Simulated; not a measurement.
# BeCdTeSe: the cost of one run

Program: an electronic-structure code. Level of theory: DFT PBE, scalar-relativistic, plane waves, PAW. These are calculated values, not measurements.

## Step 1: The structure to begin with

The structure is trigonal, space group P3m1 (No. 156). Conventional cell: a = 4.525 Å, b = 4.525 Å, c = 5.355 Å, α = 90.00°, β = 90.00°, γ = 120.00°. Be (site symmetry 3m) is surrounded by 1 Te at 1.86 Å. Around Cd (site symmetry 3m) lie 3 Be at 2.66 Å. Te (site symmetry 3m) is surrounded by 1 Be at 1.86 Å and 3 Se at 2.69 Å. Around Se (site symmetry 3m) lie 3 Te at 2.69 Å.

As a file:

```
Be Cd Te Se
1.0
     4.52536    0.00000    0.00000
    -2.26268    3.91908    0.00000
     0.00000    0.00000    5.35507
Be Cd Te Se
1 1 1 1
Direct
  0.66667 0.33333 0.90560
  0.33333 0.66667 0.00125
  0.66667 0.33333 0.55761
  0.00000 0.00000 0.44115
```

A structure generator made this guess: species swapped into a database cell of SrGaGeH (P3m1, No. 156), with Cd on the Sr sites, Te on the Ga sites, Se on the Ge sites and Be on the H sites. Its size is a rough estimate.

## Step 2: The guess as it stands, on a coarse mesh

The input, input.yaml:

```yaml
crystal:
  lattice:
    - [4.52536332, 0.0, 0.0]
    - [-2.26268166, 3.91907959, 0.0]
    - [0.0, 0.0, 5.3550707]
  atoms:
    - { symbol: Be, position: [0.66666667, 0.33333333, 0.90560329] }
    - { symbol: Cd, position: [0.33333333, 0.66666667, 0.00124658] }
    - { symbol: Te, position: [0.66666667, 0.33333333, 0.55760676] }
    - { symbol: Se, position: [0.0, 0.0, 0.44114637] }
basis:
  ecutwfc: 420
kpoints:
  mp_grid: { grid: [6, 6, 4] }
hamiltonian:
  xc: pbe
scf:
  occupations: { method: gaussian, width: 0.1 }
  lower_state_search: "off"
output:
  forces: true
  stress: true
  eigenvalues: true
```

Command:

```bash
dft run input.yaml --threads 1 --pin off --max-ram 2560MiB --backend cpu --events-out ev --progress --plain --runs-dir out
```

**Question.** How long does this run take on 1 thread of Intel Xeon at 2.50GHz (Skylake/Cascade Lake), shared host, and how much memory does it need?

About 14 s, with a peak of 0.4 GiB.
